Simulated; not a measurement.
**Mn2Ge: a trial structure relaxed**

Where does this trial cell of Mn2Ge go when cell and atoms are let free?

Program: an electronic-structure code. Level of theory: DFT PBE, scalar-relativistic, plane waves, PAW. These are calculated values, not measurements.

### 1 Starting point

The structure is cubic, space group Fd-3m (No. 227). The conventional cell has a = 6.988 Å, b = 6.988 Å, c = 6.988 Å, α = 90.00°, β = 90.00°, γ = 90.00°. Mn (site symmetry -3m) is surrounded by 6 Mn at 2.47 Å and 6 Ge at 2.90 Å. Ge (site symmetry -43m) is surrounded by 12 Mn at 2.90 Å and 4 Ge at 3.03 Å.

Structure file:

```cif
data_structure
_symmetry_space_group_name_H-M 'Fd-3m:1'
_symmetry_Int_Tables_number 227
_cell_length_a 6.9880
_cell_length_b 6.9880
_cell_length_c 6.9880
_cell_angle_alpha 90.000
_cell_angle_beta 90.000
_cell_angle_gamma 90.000
_cell_volume 341.23
loop_
_atom_site_label
_atom_site_type_symbol
_atom_site_symmetry_multiplicity
_atom_site_Wyckoff_symbol
_atom_site_fract_x
_atom_site_fract_y
_atom_site_fract_z
_atom_site_occupancy
Mn1 Mn 16 c 0.12500 0.12500 0.12500 1
Ge1 Ge 8 b 0.00000 0.00000 0.50000 1
```

The cell is invented: species swapped into a database cell of DyPt2 (Fd-3m, No. 227), with Ge on the Dy sites and Mn on the Pt sites. Its size is a rough estimate.

### 2 The guess as it stands, on a coarse mesh

input.yaml

```yaml
crystal:
  lattice:
    - [0.0, 3.49397594, 3.49397594]
    - [3.49397594, 0.0, 3.49397594]
    - [3.49397594, 3.49397594, 0.0]
  atoms:
    - { symbol: Mn, position: [0.625, 0.625, 0.625], spin: 4.0 }
    - { symbol: Mn, position: [0.125, 0.625, 0.625], spin: -4.0 }
    - { symbol: Mn, position: [0.625, 0.625, 0.125], spin: -4.0 }
    - { symbol: Mn, position: [0.625, 0.125, 0.625], spin: -4.0 }
    - { symbol: Ge, position: [0.0, 0.0, 0.0] }
    - { symbol: Ge, position: [0.25, 0.25, 0.25] }
basis:
  ecutwfc: 420
kpoints:
  mp_grid: { grid: [4, 4, 4] }
hamiltonian:
  xc: pbe
scf:
  occupations: { method: gaussian, width: 0.1 }
  lower_state_search: "off"
output:
  forces: true
  stress: true
  eigenvalues: true
  populations: true
magnetization:
  spin_polarized: true
```

On the command line:

```
$ dft run input.yaml --threads 1 --pin off --max-ram 2560MiB --backend cpu --events-out ev --progress --plain --runs-dir out
```

Output, shortened:

```text
Warning: RAYON_NUM_THREADS=1 ignored (pool sized by the plan → 1); use --threads N
[...]
Pseudopotentials: kind: paw
Pseudopotential: Mn, paw, valence charge 15, recommended cutoff 420 eV (normal), Mn.paw
Pseudopotential: Ge, paw, valence charge 14, recommended cutoff 420 eV (normal), Ge.paw
Functional definition: PBE
[...]
Crystal: 6 atoms, lattice volume = 85.308 Å³
Basis set: ecut = 420 eV, 1687 PW (Γ), exchange–correlation on 72×72×72 points (8 copies of the dense FFT grid, shifted against one another)
Bands: 63, of which v1, the nominal top of the filled ones, is band 44 counted from 1 (43 counted from 0)
Symmetry: 12 space group operations
Space group: R-3m (ITA 166), of the structure as read, at distance tolerance 4.4e-5 Å
Magnetic group: BNS 166.97 (UNI 1327), of the structure as read, at distance tolerance 4.4e-5 Å
k-points: 13 of 64
[...]
Starting moments: Σ|m| = 16 μB on 4 of 6 sites
[...]
SCF iter   1: F=—  HF=-24184.290977 eV  |F-HF|=—  |Δ(HF+E_count)|=         —  Δρ=9.36e-2 (↑9.36e-2 ↓3.68e-2)  dr2=1.06e1  dr2_m=2.80e0  M=-4.829 μB ∫|m|=12.443 μB  β_m=0.30  ethr=3.10e-3  ⟨swp⟩=4.6  Hψ=5120  notcnv=0  defer=31
[...]
spin=Collinear: Kerker preconditioning applied to the charge; magnetization (m = ρ↑ − ρ↓) channel mixes plain (no charge-response kernel on spin).
[...]
SCF converged after 17 iterations
Magnetization: -2.8769 μB (42.5615 up, 45.4385 down)
Absolute magnetization: 9.1618 μB (∫|ρ↑−ρ↓|, with the PAW one-centre terms)
Spin contamination: 2.6358 ħ² per cell (⟨S²⟩ above its minimum at these occupations)
Per-site moments (μB) at R_I (Å): [(2.681700643613943, 1.0191283081966145), (-1.9076913804331825, 1.0191283081966145), (-1.9076913804331843, 1.0191283081966145), (-1.907691380433184, 1.0191283081966145), (0.08528772134939352, 1.1950338695118976), (0.08528772134939423, 1.1950338695118976)]
Free energy (F): -24183.628058 eV
[...]
E sigma→0 (E₀):  -24183.611300 eV
Entropy (-TS):   -0.033515 eV (-5.586 meV/atom)
Fermi energy:    15.155433 eV
[...]
--- Forces (eV/Å), atoms counted from 1 ---
  atom   1  Mn     0.00000000     0.00000000     0.00000000
  atom   2  Mn     0.00000000     0.00000000     0.00000000
  atom   3  Mn     0.00000000     0.00000000     0.00000000
  atom   4  Mn     0.00000000     0.00000000     0.00000000
  atom   5  Ge     0.12016352     0.12016352     0.12016352
  atom   6  Ge    -0.12016352    -0.12016352    -0.12016352
[...]
--- Stress (GPa, compression-positive) ---
       -6.278066      -1.860832      -1.860832
       -1.860832      -6.278066      -1.860832
       -1.860832      -1.860832      -6.278066
  P = ⅓ Tr σ = -6.2781 GPa (-62.781 kbar)
--- Band table (eV; the first three rows and the last of 26) ---
[...]
--- Löwdin populations: 6 sites ---
  site symbol       q [e]    m [muB]
     0     Mn     14.5287     2.8943
     1     Mn     14.6446    -2.0526
     2     Mn     14.6446    -2.0526
     3     Mn     14.6446    -2.0526
     4     Ge     14.4608     0.1744
     5     Ge     14.4608     0.1744
  spilling = 0.007000 (of n_electrons = 88.000000)
```

Run time: 38 s. Hardware: 1 thread of AMD EPYC (Zen 3), shared host; peak memory 0.47 GiB.

By site:

```tsv
atom	moment in the atom's sphere (μB)	Löwdin electrons
Mn1	2.68	14.53
Mn2	-1.91	14.64
Mn3	-1.91	14.64
Mn4	-1.91	14.64
Ge5	0.09	14.46
Ge6	0.09	14.46
```

The Löwdin counts miss 0.62 of the 88 electrons, which the atomic orbitals do not span, so they are no charges.

Read-out: pressure -6.3 GPa, largest force 0.21 eV/Å, gap on this mesh none (metal). A guess like this is first relaxed loosely on the coarse mesh.

### 3 Rough relaxation on the coarse mesh

input.yaml: that of step 2 with these lines changed.

```diff
@@ -28 +28,6 @@
   spin_polarized: true
+relax:
+  adjacent_minimum: "off"
+  f_tol: 0.04
+  max_steps: 70
+  cell: { stress_tol: 0.4 }
```

On the command line:

```
$ dft run input.yaml --threads 1 --pin off --max-ram 2560MiB --backend cpu --events-out ev --progress --plain --runs-dir out
```

Output:

```text
Warning: RAYON_NUM_THREADS=1 ignored (pool sized by the plan → 1); use --threads N
Engine: dft, x86_64-unknown-linux-gnu
Pseudopotentials: kind: paw
Pseudopotential: Mn, paw, valence charge 15, recommended cutoff 420 eV (normal), Mn.paw
Pseudopotential: Ge, paw, valence charge 14, recommended cutoff 420 eV (normal), Ge.paw
Functional definition: PBE
  parameter kappa = 0.804
  parameter beta = 0.06672455060314922
  exchange = pbe_x(kappa = kappa, mu = beta*pi^2/3)
  correlation = pbe_c(beta = beta)
Crystal: 6 atoms, lattice volume = 85.308 Å³
Basis set: ecut = 420 eV, 1687 PW (Γ), exchange–correlation on 72×72×72 points (8 copies of the dense FFT grid, shifted against one another)
Bands: 63, of which v1, the nominal top of the filled ones, is band 44 counted from 1 (43 counted from 0)
Symmetry: 12 space group operations
Space group: R-3m (ITA 166), of the structure as read, at distance tolerance 4.4e-5 Å
Magnetic group: BNS 166.97 (UNI 1327), of the structure as read, at distance tolerance 4.4e-5 Å
k-points: 13 of 64
Non-local potential: Mn, projectors of the file, l = 0: 3, l = 1: 2, l = 2: 3, l = 3: 1
Non-local potential: Ge, projectors of the file, l = 0: 2, l = 1: 2, l = 2: 3, l = 3: 1
PAW form: soft (Blöchl's): semilocal exchange-correlation on the pseudo side does not see the compensation charge
PAW one-centre angular grid: Mn, 590 points (default); XC on 64 Gauss nodes
PAW one-centre angular grid: Ge, 590 points (default); XC on 64 Gauss nodes
Initial density: superposition of atomic densities (chi_scale 0.1, normalization cell)
Starting moments: Σ|m| = 16 μB on 4 of 6 sites
Initial wavefunctions: pseudopotential atomic-orbital guess
Functional: x = pbe(κ = 0.804, μ = 0.2195149727645171), c = pbe(β = 0.06672455060314922)
SCF iter   1: F=—  HF=-24184.290977 eV  |F-HF|=—  |Δ(HF+E_count)|=         —  Δρ=9.36e-2 (↑9.36e-2 ↓3.68e-2)  dr2=1.06e1  dr2_m=2.80e0  M=-4.829 μB ∫|m|=12.443 μB  β_m=0.30  ethr=3.10e-3  ⟨swp⟩=4.6  Hψ=5120  notcnv=0  defer=30
preconditioner: auto → Kerker (q_TF=auto, 2.742 Å⁻¹)  [metal: Δε(μ)=0.004 eV  Ē_g=14.777 eV  σ=0.100 eV  W_gap=0.02  n_scr=26 (ndim 8)  ℏωp=30.1 eV  f_vac=0.000  D(μ)=6.38/eV (n_scr^D=64)]
spin=Collinear: Kerker preconditioning applied to the charge; magnetization (m = ρ↑ − ρ↓) channel mixes plain (no charge-response kernel on spin).
SCF iter   2: F=—  HF=-24183.495706 eV  |F-HF|=—  |Δ(HF+E_count)|=   7.95e-1  Δρ=8.47e-2 (↑5.86e-2 ↓8.47e-2)  dr2=4.19e0  dr2_m=3.58e0  M=-4.862 μB ∫|m|=12.093 μB  β_m=0.30  ethr=3.10e-3  ⟨swp⟩=2.2  Hψ=2228  notcnv=0  defer=256
Mixer restart at iter 2: flushing history
spin-set hold released at iteration 2 (the charge has settled, or the pull on large starting moments outlasts its swing): the magnetisation degrees of freedom join the quasi-Newton model from the next iteration; the mixer history was flushed
SCF iter   3: F=—  HF=-24183.533604 eV  |F-HF|=—  |Δ(HF+E_count)|=   3.79e-2  Δρ=6.49e-2 (↑6.49e-2 ↓4.25e-2)  dr2=3.08e0  dr2_m=2.02e0  M=-4.431 μB ∫|m|=11.948 μB  β_m=0.51  ethr=3.10e-3  ⟨swp⟩=2.4  Hψ=1945  notcnv=0  defer=252
SCF iter   4: F=—  HF=-24183.719668 eV  |F-HF|=—  |Δ(HF+E_count)|=   1.86e-1  Δρ=7.11e-2 (↑2.14e-2 ↓7.11e-2)  dr2=4.51e0  dr2_m=1.27e0  M=-4.507 μB ∫|m|=11.244 μB  β_m=0.59  ethr=3.10e-3  ⟨swp⟩=2.5  Hψ=2163  notcnv=0  defer=254
SCF iter   5: F=—  HF=-24183.575561 eV  |F-HF|=—  |Δ(HF+E_count)|=   1.44e-1  Δρ=1.67e-2 (↑1.67e-2 ↓9.64e-3)  dr2=1.66e-1  dr2_m=1.23e-1  M=-3.637 μB ∫|m|=10.446 μB  β_m=0.63  ethr=3.10e-3  ⟨swp⟩=2.5  Hψ=2066  notcnv=0  defer=258
SCF iter   6: F=—  HF=-24183.611861 eV  |F-HF|=—  |Δ(HF+E_count)|=   3.63e-2  Δρ=1.39e-2 (↑5.10e-3 ↓1.39e-2)  dr2=1.07e-1  dr2_m=6.19e-2  M=-3.200 μB ∫|m|=9.765 μB  β_m=0.82  ethr=1.89e-4  ⟨swp⟩=2.0  Hψ=2175  notcnv=0  defer=268
SCF iter   7: F=—  HF=-24183.625567 eV  |F-HF|=—  |Δ(HF+E_count)|=   1.37e-2  Δρ=8.20e-3 (↑2.61e-3 ↓8.20e-3)  dr2=6.45e-2  dr2_m=1.84e-2  M=-3.020 μB ∫|m|=9.463 μB  β_m=0.91  ethr=1.22e-4  ⟨swp⟩=2.0  Hψ=1907  notcnv=0  defer=268
SCF iter   8: F=—  HF=-24183.627473 eV  |F-HF|=—  |Δ(HF+E_count)|=   1.91e-3  Δρ=3.28e-3 (↑2.24e-3 ↓3.28e-3)  dr2=3.94e-3  dr2_m=4.86e-3  M=-2.950 μB ∫|m|=9.335 μB  β_m=0.89  ethr=7.33e-5  ⟨swp⟩=1.9  Hψ=1569  notcnv=0  defer=268
SCF iter   9: F=—  HF=-24183.628105 eV  |F-HF|=—  |Δ(HF+E_count)|=   6.32e-4  Δρ=1.24e-3 (↑6.60e-4 ↓1.24e-3)  dr2=9.87e-4  dr2_m=5.88e-4  M=-2.901 μB ∫|m|=9.223 μB  β_m=0.86  ethr=4.48e-6  ⟨swp⟩=2.0  Hψ=2388  notcnv=0  defer=268
SCF iter  10: F=—  HF=-24183.628113 eV  |F-HF|=—  |Δ(HF+E_count)|=   7.96e-6  Δρ=8.80e-4 (↑4.20e-4 ↓8.80e-4)  dr2=1.66e-3  dr2_m=7.17e-5  M=-2.871 μB ∫|m|=9.161 μB  β_m=0.89  ethr=1.12e-6  ⟨swp⟩=2.0  Hψ=2134  notcnv=0  defer=267
SCF iter  11: F=—  HF=-24183.628046 eV  |F-HF|=—  |Δ(HF+E_count)|=   6.64e-5  Δρ=2.20e-4 (↑1.92e-4 ↓2.20e-4)  dr2=1.33e-4  dr2_m=7.57e-6  M=-2.868 μB ∫|m|=9.154 μB  β_m=0.91  ethr=1.12e-6  ⟨swp⟩=1.5  Hψ=1427  notcnv=0  defer=267
SCF iter  12: F=—  HF=-24183.628053 eV  |F-HF|=—  |Δ(HF+E_count)|=   6.57e-6  Δρ=1.46e-4 (↑1.46e-4 ↓5.24e-5)  dr2=3.07e-5  dr2_m=3.01e-6  M=-2.875 μB ∫|m|=9.163 μB  β_m=0.96  ethr=1.51e-7  ⟨swp⟩=1.6  Hψ=1494  notcnv=0  defer=267
SCF iter  13: F=—  HF=-24183.628060 eV  |F-HF|=—  |Δ(HF+E_count)|=   7.09e-6  Δρ=1.59e-4 (↑8.14e-5 ↓1.59e-4)  dr2=5.51e-5  dr2_m=1.92e-6  M=-2.874 μB ∫|m|=9.160 μB  β_m=0.96  ethr=3.49e-8  ⟨swp⟩=2.0  Hψ=1670  notcnv=0  defer=267
SCF iter  14: F=—  HF=-24183.628058 eV  |F-HF|=—  |Δ(HF+E_count)|=   2.07e-6  Δρ=6.57e-5 (↑6.57e-5 ↓4.40e-5)  dr2=8.25e-6  dr2_m=7.18e-7  M=-2.876 μB ∫|m|=9.160 μB  β_m=0.98  ethr=3.49e-8  ⟨swp⟩=1.7  Hψ=1537  notcnv=0  defer=267
SCF iter  15: F=—  HF=-24183.628058 eV  |F-HF|=—  |Δ(HF+E_count)|=   2.22e-7  Δρ=1.83e-5 (↑1.83e-5 ↓1.32e-5)  dr2=4.45e-7  dr2_m=1.03e-7  M=-2.876 μB ∫|m|=9.160 μB  β_m=0.99  ethr=9.37e-9  ⟨swp⟩=1.2  Hψ=1382  notcnv=0  defer=267
SCF iter  16: F=—  HF=-24183.628058 eV  |F-HF|=—  |Δ(HF+E_count)|=   4.37e-8  Δρ=1.40e-5 (↑1.40e-5 ↓7.61e-6)  dr2=3.94e-7  dr2_m=1.88e-8  M=-2.877 μB ∫|m|=9.160 μB  β_m=0.93  ethr=5.05e-10  ⟨swp⟩=1.6  Hψ=1558  notcnv=0  defer=267
SCF iter  17: F=-24183.628058 eV  HF=-24183.628058 eV  |F-HF|=5.71e-8  |Δ(HF+E_count)|=   1.41e-8  Δρ=5.16e-6 (↑3.32e-6 ↓5.16e-6)  dr2=6.06e-8  dr2_m=2.61e-9  M=-2.877 μB ∫|m|=9.159 μB  ethr=1.14e-10  ⟨swp⟩=8.7  Hψ=7648  notcnv=0
SCF 1 converged in 17 iterations: F = -24183.628058 eV  dr2 = 6.06e-8
relax step   1: F+E_penalty+E_count = -24183.62805750 eV  Δ(F+E_penalty+E_count) = +0.000e0 eV  max|allowed force component| = 1.202e-1 eV/Å  Δτ_max = 0.0000 Å  P = -6.278 GPa  Ω = 85.308 Å³  (17 SCF iters, dr2 threshold 1.00e-7 eV, accepted)
[... from here on, the SCF cycles and remarks between the steps are left out ...]
relax step   2: F+E_penalty+E_count = -24183.76976104 eV  Δ(F+E_penalty+E_count) = -1.417e-1 eV  max|allowed force component| = 6.395e-2 eV/Å  Δτ_max = 0.0523 Å  P = -2.374 GPa  Ω = 81.723 Å³  energy of the carried Pulay correction = +1.169e-3 eV  (14 SCF iters, dr2 threshold 6.00e-7 eV, accepted)
relax step   3: F+E_penalty+E_count = -24183.79063434 eV  Δ(F+E_penalty+E_count) = -2.087e-2 eV  max|allowed force component| = 1.833e-2 eV/Å  Δτ_max = 0.0247 Å  P = +0.754 GPa  Ω = 79.449 Å³  energy of the carried Pulay correction = +1.936e-3 eV  (11 SCF iters, dr2 threshold 6.00e-7 eV, accepted)
relax step   4: F+E_penalty+E_count = -24183.79114025 eV  Δ(F+E_penalty+E_count) = -5.059e-4 eV  max|allowed force component| = 3.305e-2 eV/Å  Δτ_max = 0.0144 Å  P = -0.174 GPa  Ω = 80.058 Å³  energy of the carried Pulay correction = +1.729e-3 eV  (8 SCF iters, dr2 threshold 6.00e-7 eV, accepted)
relax step   5: F+E_penalty+E_count = -24183.79212075 eV  Δ(F+E_penalty+E_count) = -9.805e-4 eV  max|allowed force component| = 2.570e-5 eV/Å  Δτ_max = 0.0088 Å  P = -0.016 GPa  Ω = 79.993 Å³  energy of the carried Pulay correction = +1.751e-3 eV  (8 SCF iters, dr2 threshold 6.00e-7 eV, accepted)
relax step   6: F+E_penalty+E_count = -24183.79214791 eV  Δ(F+E_penalty+E_count) = -2.717e-5 eV  max|allowed force component| = 4.133e-4 eV/Å  Δτ_max = 0.0003 Å  P = +0.006 GPa  Ω = 79.986 Å³  energy of the carried Pulay correction = +1.753e-3 eV  (10 SCF iters, accepted)
relax step   7: F+E_penalty+E_count = -24183.79034100 eV  Δ(F+E_penalty+E_count) = +1.807e-3 eV  max|allowed force component| = 4.564e-4 eV/Å  Δτ_max = 0.0000 Å  P = +0.011 GPa  Ω = 79.986 Å³  stress off target by 1.36e-2 GPa  SCF on the basis re-selected at this cell (its energy is not comparable with the rows above)  (8 SCF iters)
basis re-selected at this cell: Δ(F+E_penalty+E_count) = +1.807e-3 eV, ΔP = +0.005 GPa vs the last step (what re-selecting the basis moved, of the pressure what is left beyond the Pulay correction that the steps carried, after the strain that the cell walked since its last selection, with what the two solves' SCF thresholds leave and, on support functions, any second-order correction that the steps lacked; it is no measure of the basis error at this ecutwfc). The dense FFT grid was sized anew with the basis: this SCF ran on 32×32×32 points, the steps before it on 36×36×36, so part of this shift can come from that change (see relax.cell in the input reference). This SCF's stress stands 1.36e-2 GPa from its target on what of the cell is left free (relax.cell.stress_tol is 4.00e-1 GPa) and its largest allowed force component is 4.56e-4 eV/Å (relax.f_tol is 4.00e-2 eV/Å): within both
SCF converged after 8 iterations
Magnetization: -2.9002 μB (42.5499 up, 45.4501 down)
Absolute magnetization: 8.0376 μB (∫|ρ↑−ρ↓|, with the PAW one-centre terms)
Spin contamination: 2.0117 ħ² per cell (⟨S²⟩ above its minimum at these occupations)
Per-site moments (μB) at R_I (Å): [(2.1728480703438606, 0.9844585218794926), (-1.719854858093185, 0.9844585218794927), (-1.7198548580931847, 0.9844585218794926), (-1.7198548580931847, 0.9844585218794927), (0.06767217191121616, 1.1574463957568701), (0.06767217191121543, 1.157446395756869)]
Free energy (F): -24183.790341 eV
Harris-Foulkes:  -24183.790341 eV  (|F-HF|=2.54e-9)
Internal energy: -24183.760368 eV  (E = F + TS)
E sigma→0 (E₀):  -24183.775355 eV
Entropy (-TS):   -0.029973 eV (-4.995 meV/atom)
Fermi energy:    16.405014 eV
--- Per-component energies (eV) ---
  E_band       = -939.300364
  E_kinetic    = 1454.022121
  E_local      = -11182.208089  (includes V_loc(G=0)·N_el)
  E_nonlocal   = 1802.101585
  E_hartree    = 4761.690272
  E_xc         = -610.212966
  E_vxc        = -717.282761  (∫ρ·V_xc dr)
  E_paw        = -9239.093066  (= ΣΔE_a)
  E_vpaw       = -1819.318778  (= ΣTr[D̂ρ^β])
  E_aug_tail   = 0.000659  (compensation charges beyond the density's cutoff)
  E_ewald      = -11170.060883
  E_smearing   = -0.029973  (= −TS)
  E_closure    = 0.000000  (closes the sum)
  Σ components = -24183.790341   (vs F -24183.790341, Δ=0.00e0)
--- Forces (eV/Å), atoms counted from 1 ---
  atom   1  Mn     0.00000000     0.00000000    -0.00000000
  atom   2  Mn     0.00000000     0.00000000    -0.00000000
  atom   3  Mn    -0.00000000     0.00000000    -0.00000000
  atom   4  Mn    -0.00000000     0.00000000     0.00000000
  atom   5  Ge    -0.00045639    -0.00045639    -0.00045639
  atom   6  Ge     0.00045639     0.00045639     0.00045639
  max |Σ_I F_I| component: 3.70e-17 eV/Å
--- Stress (GPa, compression-positive) ---
        0.010543      -0.003010      -0.003010
       -0.003010       0.010543      -0.003010
       -0.003010      -0.003010       0.010543
  P = ⅓ Tr σ = 0.0105 GPa (0.105 kbar)
--- Band table (eV; the first three rows and the last of 26) ---
  k-point 0 ↑: bands = ["-64.0228", "-61.5977", "-61.5072", "-61.5072", "-32.8503", "-32.8142", "-32.8142", "-30.7942", "-30.5051", "-30.5051", "-30.3212", "-30.3212", "-30.3129", "-30.1276", "-30.0771", "-30.0771", "-8.2049", "-8.1875", "-8.1875", "-8.1874", "-8.1874", "-8.1410", "-8.1410", "-8.1403", "-8.1403", "-8.1288", "4.4574", "11.2853", "11.3097", "11.8536", "11.8536", "12.2161", "12.9206", "12.9206", "13.7337", "14.4859", "14.4859", "14.9746", "14.9746", "15.6194", "16.3229", "16.3888", "16.3888", "17.8695", "17.8695", "17.9209", "18.0581", "18.0581", "18.8225", "18.8225", "19.0626", "19.1258", "19.1709", "19.6528", "19.6528", "19.6914", "20.1032", "20.1032", "25.4097", "25.4097", "25.6537", "28.1853", "28.1853"]
[... 3 lines left out ...]
--- Relaxed structure (6 steps of the walk, 6 accepted, 1 SCFs on fresh bases) ---
  F+E_penalty+E_count = -24183.79034100 eV   max|allowed force component| = 4.564e-4 eV/Å   (the final SCF, on the basis selected at the relaxed cell)
  cell:  # Å, volume = 79.9862 Å³
    - [-0.09177272797776292, 3.3744902597012345, 3.3744902597012345]
    - [3.3744902597012345, -0.09177272797776291, 3.3744902597012345]
    - [3.3744902597012345, 3.3744902597012345, -0.09177272797776292]
  atoms:
    - { symbol: Mn, position: [0.625, 0.625, 0.6250000000000002] }
    - { symbol: Mn, position: [0.12499999999999978, 0.6249999999999999, 0.6249999999999998] }
    - { symbol: Mn, position: [0.6249999999999998, 0.6249999999999998, 0.12499999999999989] }
    - { symbol: Mn, position: [0.6249999999999999, 0.12499999999999978, 0.6249999999999998] }
    - { symbol: Ge, position: [0.0017995721523357243, 0.0017995721523357227, 0.0017995721523357225] }
    - { symbol: Ge, position: [0.24820042784766422, 0.24820042784766422, 0.24820042784766422] }
--- Löwdin populations: 6 sites ---
  site symbol       q [e]    m [muB]
     0     Mn     14.5979     2.3633
     1     Mn     14.6492    -1.8634
     2     Mn     14.6492    -1.8634
     3     Mn     14.6492    -1.8634
     4     Ge     14.4243     0.1472
     5     Ge     14.4243     0.1472
  spilling = 0.006885 (of n_electrons = 88.000000)
```

Run time: 3.3 min. Hardware: 1 thread of AMD EPYC (Zen 3), shared host; peak memory 0.51 GiB.

Relaxation path:

| step | E - E(step 1) (eV/cell) | largest force component (eV/Å) | pressure (GPa) | volume (Å³) |
| --- | --- | --- | --- | --- |
| 1 | 0.0000 | 0.1202 | -6.28 | 85.31 |
| 2 | -0.1417 | 0.0639 | -2.37 | 81.72 |
| 3 | -0.1626 | 0.0183 | 0.75 | 79.45 |
| 4 | -0.1631 | 0.0330 | -0.17 | 80.06 |
| 5 | -0.1641 | 0.0000 | -0.02 | 79.99 |
| 6 | -0.1641 | 0.0004 | 0.01 | 79.99 |
| 7 | -0.1623 | 0.0005 | 0.01 | 79.99 |

Step 1 is the start. Step 7 repeats the geometry before it on a plane-wave basis chosen anew for that cell, so its energy need not be comparable with the rows above.

Lengths and angles in the start's conventional setting:

|  | before | after | change |
| --- | --- | --- | --- |
| a (Å) | 6.988 | 6.842 | -2.1 % |
| b (Å) | 6.988 | 6.842 | -2.1 % |
| c (Å) | 6.988 | 6.842 | -2.1 % |
| α (°) | 90.00 | 91.53 | +1.7 % |
| β (°) | 90.00 | 91.53 | +1.7 % |
| γ (°) | 90.00 | 91.53 | +1.7 % |
| volume (Å³/atom) | 14.22 | 13.33 | -6.2 % |
| shortest distance (Å) | 2.471 | 2.387 | -3.4 % |
| space group (0.01 Å) | Fd-3m | R-3m | changed |

Site by site:

```tsv
atom	moment in the atom's sphere (μB)	Löwdin electrons
Mn1	2.17	14.60
Mn2	-1.72	14.65
Mn3	-1.72	14.65
Mn4	-1.72	14.65
Ge5	0.07	14.42
Ge6	0.07	14.42
```

The Löwdin counts miss 0.61 of the 88 electrons, which the atomic orbitals do not span, so they are no charges.

(Continued in part 2 of 2.)
